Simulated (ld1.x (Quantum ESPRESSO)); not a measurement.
# Pseudopotential generation for F: TM, PBE

Task: generate the file, and judge it by its errors in other configurations, its logarithmic derivatives, its ghosts and its cutoff.

The numbers are computed with ld1.x (Quantum ESPRESSO) 7.5 (PBE, scalar-relativistic, spin-unpolarised reference atom).

### Step 1. Settings

Typed settings, in words:

- element: fluorine (F, Z = 9)
- type: norm-conserving Troullier–Martins (Kleinman–Bylander form)
- frozen core: [He]
- valence charge: 7
- reference configuration: 2s2 2p5
- partial waves: 2s (bound): rc 0.60 bohr; 3d channel at 0.35 Ry: rc 1.45 bohr; 2p (bound): rc 1.40 bohr
- local potential: the p channel
- core correction: not asked for

An earlier all-electron run gives the scale for the radii.

All-electron outer shells of the reference configuration (PBE, scalar-relativistic, ld1.x):

```tsv
shell	level (eV)	outermost node (bohr)	outermost maximum (bohr)
1s	-663.37	–	0.11
2s	-29.90	0.24	0.76
2p	-11.11	–	0.71
```

### Step 2. The generation run

Input file F.in:

```
 &input
   title='F', zed=9., rel=1, dft='PBE', iswitch=3,
   config='[He] 2s2 2p5 3d-2',
   nld=3, rlderiv=1.60, eminld=-4.0, emaxld=5.0, deld=0.02
 /
 &inputp
   pseudotype=2, tm=.true., lloc=1,
   nlcc=.false.,
   file_pseudopw='F.UPF', file_wfcaegen='ae.wfc', file_wfcncgen='nc.wfc', file_beta='beta', file_chi='chi'
 /
3
2S  1  0   2.00   0.00  0.60  0.60  0.0
3D  3  2  -2.00   0.35  1.45  1.45  0.0
2P  2  1   5.00   0.00  1.40  1.40  0.0
 &test
   configts(1)='2s2 2p5'
 /
```

Run with:

```sh
$ ld1.x < F.in > F.out
```

What the program wrote to F.out (without the banner and most projector matrices):

```text
     Program LD1 v.7.5
     --------------------------- All-electron run ----------------------------

     F
     scalar relativistic calculation

     atomic number is  9.00
     dft =PBE   lsd =0 sic =0 latt =0  beta=0.20 tr2=1.0E-14
     Exchange-correlation= PBE
                           (   1   4   3   4   0   0   0)
     mesh =1105 r(mesh) =  99.76081 a.u. xmin = -7.00 dx = 0.01250
     1 Ry =  13.60569312 eV, c = 137.03599908

     n l     nl                  e(Ry)          e(Ha)          e(eV)
     1 0     1S 1( 2.00)       -48.7570       -24.3785      -663.3734
     2 0     2S 1( 2.00)        -2.1976        -1.0988       -29.8996
     2 1     2P 1( 5.00)        -0.8167        -0.4083       -11.1117

     final scf error:  6.3E-15 reached in  26 iterations

     Etot =    -199.489330 Ry,     -99.744665 Ha,   -2714.190600 eV

     Ekin =     199.322998 Ry,      99.661499 Ha,    2711.927538 eV
     Encl =    -477.724055 Ry,    -238.862027 Ha,   -6499.766885 eV
     Eh   =      99.339620 Ry,      49.669810 Ha,    1351.584389 eV
     Exc  =     -20.427893 Ry,     -10.213946 Ha,    -277.935642 eV

     normalization and overlap integrals

     s(1S/1S) =  1.000000  <r> =   0.1763  <r2> =    0.0420  r(max) =   0.1139
     s(2S/2S) =  1.000000  <r> =   1.0034  <r2> =    1.2282  r(max) =   0.7617
     s(2P/2P) =  1.000000  <r> =   1.1050  <r2> =    1.6384  r(max) =   0.7066

     ------------------------ End of All-electron run ------------------------

     --------------------- Generating NC pseudopotential ---------------------

      Generating local pot.: lloc=1, matching radius rcloc =   1.4000

      Wfc   2S  rcut= 0.593  Using Troullier-Martins method

      Wfc   3D  rcut= 1.459  Using Troullier-Martins method

     ------------------- End of pseudopotential generation -------------------

     [... the all-electron block is printed once more ...]


     Computing logarithmic derivative in   1.60247
     Computing logarithmic derivative in   1.60247
     Computing the partial wave expansion
     R is outside the sphere for l=    0 j= 0.00
       no projector for channel:   1
     R is outside the sphere for l=    2 j= 0.00

     ---------------------- Testing the pseudopotential ----------------------

     F
     scalar relativistic calculation

     atomic number is  9.00   valence charge is  7.00
     dft =PBE   lsd =0 sic =0 latt =0  beta=0.20 tr2=1.0E-14
     mesh =1105 r(mesh) =  99.76081 xmin = -7.00 dx = 0.01250

     n l     nl             e AE (Ry)        e PS (Ry)    De AE-PS (Ry)
     1 0     2S   1( 2.00)       -2.19758       -2.19761        0.00003
     2 1     2P   1( 5.00)       -0.81670       -0.81670        0.00001

     eps = 4.1E-15  iter = 17

     Etot =    -199.489330 Ry,     -99.744665 Ha,   -2714.190600 eV
     Etotps =   -47.663363 Ry,     -23.831681 Ha,    -648.493089 eV

     Ekin =      32.766699 Ry,      16.383350 Ha,     445.813653 eV
     Encl =    -118.256500 Ry,     -59.128250 Ha,   -1608.961649 eV
     Ehrt =      41.820607 Ry,      20.910304 Ha,     568.998346 eV
     Ecxc =      -8.932053 Ry,      -4.466026 Ha,    -121.526771 eV
     Epseu=       4.937884 Ry,       2.468942 Ha,      67.183332 eV

     ---------------------- End of pseudopotential test ----------------------
```

It took 0.72 s on 1 thread of Neoverse-V2, shared host. This counts the later configuration tests of the new file too.

All-electron and pseudo partial waves u(r) = r·R(r), from the program's wave files:

```
r (bohr)   2p AE   2p PS
   0.072  0.0809  0.0294
   0.145  0.2431  0.1153
   0.217  0.4127  0.2439
   0.290  0.5650  0.4015
   0.362  0.6862  0.5635
   0.435  0.7788  0.7145
   0.507  0.8425  0.8346
   0.580  0.8826  0.9184
   0.652  0.9020  0.9621
   0.725  0.9056  0.9720
   0.798  0.8968  0.9557
   0.870  0.8790  0.9236
   0.942  0.8547  0.8837
   1.015  0.8254  0.8412
   1.088  0.7930  0.7999
   1.160  0.7592  0.7614
   1.232  0.7246  0.7250
   1.305  0.6891  0.6892
   1.378  0.6540  0.6540
   1.450  0.6200  0.6200
   1.522  0.5868  0.5868
   1.595  0.5543  0.5543
   1.668  0.5231  0.5231
   1.740  0.4936  0.4936
   1.812  0.4654  0.4654
   1.885  0.4381  0.4381
```

### Step 3. Transferability test

Input file F.test.in:

```
 &input
   title='F', zed=9., rel=1, dft='PBE', iswitch=2,
   config='[He] 2s2 2p5 3d-2'
 /
 &test
   file_pseudo='F.UPF', nconf=8,
   configts(1)='2s2 2p5',
   configts(2)='2s2 2p4',
   configts(3)='2s2 2p3',
   configts(4)='2s2 2p2',
   configts(5)='2s2 2p4.5',
   configts(6)='2s1 2p6',
   configts(7)='2s2 2p5.3',
   configts(8)='2s2 2p1'
 /
```

Run with:

```sh
$ ld1.x < F.test.in > F.test.out
```

F.test.out, the pseudopotential blocks:

```text
     ---------------------- Testing the pseudopotential ----------------------

     F
     scalar relativistic calculation

     atomic number is  9.00   valence charge is  7.00
     dft =PBE   lsd =0 sic =0 latt =0  beta=0.20 tr2=1.0E-14
     mesh =1105 r(mesh) =  99.76081 xmin = -7.00 dx = 0.01250

     n l     nl             e AE (Ry)        e PS (Ry)    De AE-PS (Ry)
     1 0     2S   1( 2.00)       -2.19758       -2.19761        0.00003
     2 1     2P   1( 5.00)       -0.81670       -0.81670        0.00001

     eps = 4.2E-15  iter = 17

     Etot =    -199.489330 Ry,     -99.744665 Ha,   -2714.190600 eV
     Etotps =   -47.663363 Ry,     -23.831681 Ha,    -648.493089 eV

     Ekin =      32.766699 Ry,      16.383350 Ha,     445.813653 eV
     Encl =    -118.256500 Ry,     -59.128250 Ha,   -1608.961649 eV
     Ehrt =      41.820607 Ry,      20.910304 Ha,     568.998346 eV
     Ecxc =      -8.932053 Ry,      -4.466026 Ha,    -121.526771 eV
     Epseu=       4.937884 Ry,       2.468942 Ha,      67.183332 eV

     ---------------------- End of pseudopotential test ----------------------

     ---------------------- Testing the pseudopotential ----------------------

     F
     scalar relativistic calculation

     atomic number is  9.00   valence charge is  7.00
     dft =PBE   lsd =0 sic =0 latt =0  beta=0.20 tr2=1.0E-14
     mesh =1105 r(mesh) =  99.76081 xmin = -7.00 dx = 0.01250

     n l     nl             e AE (Ry)        e PS (Ry)    De AE-PS (Ry)
     1 0     2S   1( 2.00)       -3.48292       -3.49038        0.00746  !
     2 1     2P   1( 4.00)       -2.08065       -2.08131        0.00066

     eps = 9.3E-15  iter = 28

     Etot =    -198.064175 Ry,     -99.032088 Ha,   -2694.800384 eV
     Etotps =   -46.237268 Ry,     -23.118634 Ha,    -629.090083 eV
     dEtot_ae =       1.425155 Ry
     dEtot_ps =       1.426095 Ry,   Delta E=      -0.000940 Ry

     Ekin =      30.499272 Ry,      15.249636 Ha,     414.963733 eV
     Encl =    -107.437765 Ry,     -53.718883 Ha,   -1461.765260 eV
     Ehrt =      33.250642 Ry,      16.625321 Ha,     452.398034 eV
     Ecxc =      -7.890561 Ry,      -3.945280 Ha,    -107.356546 eV
     Epseu=       5.341143 Ry,       2.670572 Ha,      72.669957 eV

     ---------------------- End of pseudopotential test ----------------------

     ---------------------- Testing the pseudopotential ----------------------

     F
     scalar relativistic calculation

     atomic number is  9.00   valence charge is  7.00
     dft =PBE   lsd =0 sic =0 latt =0  beta=0.20 tr2=1.0E-14
     mesh =1105 r(mesh) =  99.76081 xmin = -7.00 dx = 0.01250

     n l     nl             e AE (Ry)        e PS (Ry)    De AE-PS (Ry)
     1 0     2S   1( 2.00)       -4.99731       -5.00779        0.01047  !
     2 1     2P   1( 3.00)       -3.60167       -3.58890       -0.01277  !

     eps = 5.9E-15  iter = 26

     Etot =    -195.242940 Ry,     -97.621470 Ha,   -2656.415526 eV
     Etotps =   -43.420064 Ry,     -21.710032 Ha,    -590.760072 eV
     dEtot_ae =       4.246390 Ry
     dEtot_ps =       4.243298 Ry,   Delta E=       0.003091 Ry

     Ekin =      26.696995 Ry,      13.348498 Ha,     363.231127 eV
     Encl =     -93.939660 Ry,     -46.969830 Ha,   -1278.114187 eV
     Ehrt =      24.574912 Ry,      12.287456 Ha,     334.358710 eV
     Ecxc =      -6.623818 Ry,      -3.311909 Ha,     -90.121630 eV
     Epseu=       5.871506 Ry,       2.935753 Ha,      79.885908 eV

     ---------------------- End of pseudopotential test ----------------------

     ---------------------- Testing the pseudopotential ----------------------

     F
     scalar relativistic calculation

     atomic number is  9.00   valence charge is  7.00
     dft =PBE   lsd =0 sic =0 latt =0  beta=0.20 tr2=1.0E-14
     mesh =1105 r(mesh) =  99.76081 xmin = -7.00 dx = 0.01250

     n l     nl             e AE (Ry)        e PS (Ry)    De AE-PS (Ry)
     1 0     2S   1( 2.00)       -6.70364       -6.70077       -0.00287
     2 1     2P   1( 2.00)       -5.34782       -5.28945       -0.05837  !

     eps = 2.4E-15  iter = 21

     Etot =    -190.786158 Ry,     -95.393079 Ha,   -2595.777923 eV
     Etotps =   -38.995176 Ry,     -19.497588 Ha,    -530.556396 eV
     dEtot_ae =       8.703171 Ry
     dEtot_ps =       8.668187 Ry,   Delta E=       0.034984 Ry

     Ekin =      21.362889 Ry,      10.681445 Ha,     290.656914 eV
     Encl =     -78.171319 Ry,     -39.085660 Ha,   -1063.574981 eV
     Ehrt =      16.530043 Ry,       8.265022 Ha,     224.902693 eV
     Ecxc =      -5.212966 Ry,      -2.606483 Ha,     -70.926017 eV
     Epseu=       6.496177 Ry,       3.248089 Ha,      88.384995 eV

     ---------------------- End of pseudopotential test ----------------------

     ---------------------- Testing the pseudopotential ----------------------

     F
     scalar relativistic calculation

     atomic number is  9.00   valence charge is  7.00
     dft =PBE   lsd =0 sic =0 latt =0  beta=0.20 tr2=1.0E-14
     mesh =1105 r(mesh) =  99.76081 xmin = -7.00 dx = 0.01250

     n l     nl             e AE (Ry)        e PS (Ry)    De AE-PS (Ry)
     1 0     2S   1( 2.00)       -2.80814       -2.81177        0.00363
     2 1     2P   1( 4.50)       -1.41356       -1.41466        0.00110

     eps = 8.1E-15  iter = 23

     Etot =    -198.934914 Ry,     -99.467457 Ha,   -2706.647396 eV
     Etotps =   -47.108601 Ry,     -23.554301 Ha,    -640.945172 eV
     dEtot_ae =       0.554415 Ry
     dEtot_ps =       0.554762 Ry,   Delta E=      -0.000346 Ry

     Ekin =      31.822872 Ry,      15.911436 Ha,     432.972234 eV
     Encl =    -113.213849 Ry,     -56.606925 Ha,   -1540.352889 eV
     Ehrt =      37.606895 Ry,      18.803447 Ha,     511.667872 eV
     Ecxc =      -8.445301 Ry,      -4.222650 Ha,    -114.904168 eV
     Epseu=       5.120781 Ry,       2.560391 Ha,      69.671779 eV

     ---------------------- End of pseudopotential test ----------------------

     ---------------------- Testing the pseudopotential ----------------------

     F
     scalar relativistic calculation

     atomic number is  9.00   valence charge is  7.00
     dft =PBE   lsd =0 sic =0 latt =0  beta=0.20 tr2=1.0E-14
     mesh =1105 r(mesh) =  99.76081 xmin = -7.00 dx = 0.01250

     n l     nl             e AE (Ry)        e PS (Ry)    De AE-PS (Ry)
     1 0     2S   1( 1.00)       -2.23280       -2.23401        0.00121
     2 1     2P   1( 6.00)       -0.84819       -0.85135        0.00316

     eps = 1.7E-15  iter = 26

     Etot =    -198.106554 Ry,     -99.053277 Ha,   -2695.376983 eV
     Etotps =   -46.281597 Ry,     -23.140798 Ha,    -629.693200 eV
     dEtot_ae =       1.382775 Ry
     dEtot_ps =       1.381766 Ry,   Delta E=       0.001009 Ry

     Ekin =      36.627161 Ry,      18.313581 Ha,     498.337915 eV
     Encl =    -118.062620 Ry,     -59.031310 Ha,   -1606.323780 eV
     Ehrt =      41.559729 Ry,      20.779864 Ha,     565.448912 eV
     Ecxc =      -8.885427 Ry,      -4.442714 Ha,    -120.892396 eV
     Epseu=       2.479561 Ry,       1.239781 Ha,      33.736148 eV

     ---------------------- End of pseudopotential test ----------------------

     ---------------------- Testing the pseudopotential ----------------------

     F
     scalar relativistic calculation

     atomic number is  9.00   valence charge is  7.00
     dft =PBE   lsd =0 sic =0 latt =0  beta=0.20 tr2=1.0E-14
     mesh =1105 r(mesh) =  99.76081 xmin = -7.00 dx = 0.01250

     n l     nl             e AE (Ry)        e PS (Ry)    De AE-PS (Ry)
     1 0     2S   1( 2.00)       -1.86725       -1.86568       -0.00157
     2 1     2P   1( 5.30)       -0.49676       -0.49604       -0.00072

     eps = 5.1E-15  iter = 15

     Etot =    -199.685554 Ry,     -99.842777 Ha,   -2716.860368 eV
     Etotps =   -47.859495 Ry,     -23.929748 Ha,    -651.161605 eV
     dEtot_ae =      -0.196224 Ry
     dEtot_ps =      -0.196132 Ry,   Delta E=      -0.000092 Ry

     Ekin =      33.154056 Ry,      16.577028 Ha,     451.083915 eV
     Encl =    -120.890362 Ry,     -60.445181 Ha,   -1644.797164 eV
     Ehrt =      44.212168 Ry,      22.106084 Ha,     601.537195 eV
     Ecxc =      -9.184910 Ry,      -4.592455 Ha,    -124.967062 eV
     Epseu=       4.849552 Ry,       2.424776 Ha,      65.981512 eV

     ---------------------- End of pseudopotential test ----------------------

     ---------------------- Testing the pseudopotential ----------------------

     F
     scalar relativistic calculation

     atomic number is  9.00   valence charge is  7.00
     dft =PBE   lsd =0 sic =0 latt =0  beta=0.20 tr2=1.0E-14
     mesh =1105 r(mesh) =  99.76081 xmin = -7.00 dx = 0.01250

     n l     nl             e AE (Ry)        e PS (Ry)    De AE-PS (Ry)
     1 0     2S   1( 2.00)       -8.57765       -8.53196       -0.04569  !
     2 1     2P   1( 1.00)       -7.29740       -7.14114       -0.15626  !

     eps = 7.7E-16  iter = 14

     Etot =    -184.479831 Ry,     -92.239915 Ha,   -2509.975963 eV
     Etotps =   -32.790690 Ry,     -16.395345 Ha,    -446.140062 eV
     dEtot_ae =      15.009499 Ry
     dEtot_ps =      14.872673 Ry,   Delta E=       0.136826 Ry

     Ekin =      14.545911 Ry,       7.272956 Ha,     197.907204 eV
     Encl =     -60.460708 Ry,     -30.230354 Ha,    -822.609833 eV
     Ehrt =       9.663114 Ry,       4.831557 Ha,     131.473367 eV
     Ecxc =      -3.733037 Ry,      -1.866519 Ha,     -50.790556 eV
     Epseu=       7.194029 Ry,       3.597015 Ha,      97.879757 eV

     ---------------------- End of pseudopotential test ----------------------
```

Excitation and ionisation energies from 2s2 2p5, with the error of the potential.

```tsv
valence configuration	charge	ΔE all-electron (eV)	error AE − PS (meV)
2s2 2p4	+1	19.390	-13
2s2 2p3	+2	57.775	+42
2s2 2p2	+3	118.413	+476
2s2 2p4.5	+0.5	7.543	-4.7
2s1 2p6	0	18.814	+14
2s2 2p5.3	-0.3	-2.670	-1.3
2s2 2p1	+4	204.215	+1862
```

### Step 4. Does it scatter like the atom?

Taken from the files of the generation run. The phase is arctan(r·u′/u) with u = r·R, unwrapped, with energies in Ry. A pole is an energy at which the radial function vanishes at the test radius. The pseudo phase is shifted by a multiple of π to meet the all-electron one at the reference energy. Levels narrower than the energy grid can be missing from the poles. The last column is the largest difference on the grid between −1 and +1 Ry.

| channel | radius (bohr) | reference (Ry) | poles AE | poles PS | window around the reference with phases within 0.05 rad (Ry) | largest difference near zero (rad) |
| --- | --- | --- | --- | --- | --- | --- |
| s | 1.60 | -2.20 | -1.21 | -1.19 | below 3.1 | 0.011 |
| p | 1.60 | -0.82 | 0.19 | 0.22 | below 2.8 | 0.012 |
| d | 1.60 | 0.35 | none | none | the whole range | 0.000 |

Phases (rad) along the scan:

```
E (Ry)    p AE    p PS    s AE    s PS
 -4.00   1.225   1.228   1.069   1.074
 -3.52   1.191   1.195   0.921   0.927
 -3.04   1.143   1.148   0.551   0.559
 -2.56   1.069   1.075  -0.446  -0.443
 -2.08   0.936   0.944  -1.204  -1.204
 -1.60   0.629   0.639  -1.466  -1.464
 -1.12  -0.244  -0.239  -1.588  -1.585
 -0.64  -1.137  -1.136  -1.662  -1.657
 -0.16  -1.458  -1.453  -1.716  -1.710
  0.32  -1.601  -1.593  -1.762  -1.753
  0.80  -1.689  -1.677  -1.804  -1.793
  1.28  -1.756  -1.739  -1.847  -1.832
  1.76  -1.815  -1.791  -1.894  -1.874
  2.24  -1.875  -1.842  -1.948  -1.922
  2.72  -1.943  -1.895  -2.016  -1.979
  3.20  -2.026  -1.956  -2.104  -2.050
  3.68  -2.139  -2.031  -2.225  -2.146
  4.16  -2.302  -2.128  -2.404  -2.279
  4.64  -2.555  -2.263  -2.672  -2.475
```

### Step 5. Cutoff and ghost test in a Bessel basis

This step uses the generator's waves and projectors in a separate script. Basis: spherical Bessel functions vanishing at 20 bohr, q² up to the cutoff; potential fixed at the reference.

All-electron valence levels (Ry): 2s -2.1976, 2p -0.8167. The lowest levels of each channel (Ry) by cutoff; the last column sums, over occupied levels, occupation times the distance from the level at 400 Ry. A positive value at high cutoff is not a bound level.

```
cutoff (Ry)     s #1    d #1     p #1    f #1  Σ f·Δε (mRy)
          8  -1.9256  0.0469  -0.0096  0.0903        4578.9
         15  -2.0189  0.0469  -0.1179  0.0903        3850.6
         25  -2.0266  0.0469  -0.3896  0.0903        2477.2
         40  -2.0876  0.0469  -0.6869  0.0903         868.4
         55  -2.1429  0.0469  -0.7940  0.0903         222.4
         80  -2.1820  0.0469  -0.8162  0.0903          33.2
        110  -2.1907  0.0469  -0.8164  0.0903          14.5
        160  -2.1921  0.0469  -0.8167  0.0903          10.6
        180  -2.1936  0.0469  -0.8167  0.0903           7.6
        230  -2.1964  0.0469  -0.8167  0.0903           2.0
        260  -2.1970  0.0469  -0.8167  0.0903           0.7
        350  -2.1972  0.0469  -0.8167  0.0903           0.2
        400  -2.1973  0.0469  -0.8167  0.0903           0.0
```

The sum stays within 10 mRy from 180 Ry and within 1 mRy from 260 Ry. The sum leaves out empty levels, which can need more. Ghost test: no level below the all-electron spectrum of its channel (s, d, p, f tested).

### Step 6. What came out

| quantity | value |
| --- | --- |
| cutoffs for 10 and 1 mRy, occupied levels | 180 Ry and 260 Ry |
| bound ghosts | none found |
| largest test error (AE − PS) | +1862 meV, for 2s2 2p1 |
| largest phase difference near zero energy, channels read | 0.012 rad |

**Reading.** The worst unpolarised test, 2s2 2p1, is off by 1862 meV on 204.2 eV; by total energies transferability rates as poor. That test lies far up in energy; among those under 40 eV, nearer to bonding, the largest error is 14 meV. It counts as very hard, with 180 Ry needed at the looser tolerance. The slowest occupied level is 2s: taken alone it needs 230 Ry to come within 1 mRy, against 80 Ry for 2p. It is free of bound ghosts as far as tested. Near zero energy the phases of the channels with partial waves agree within 0.012 rad. These are tests on the free atom; a crystal test is still owed.
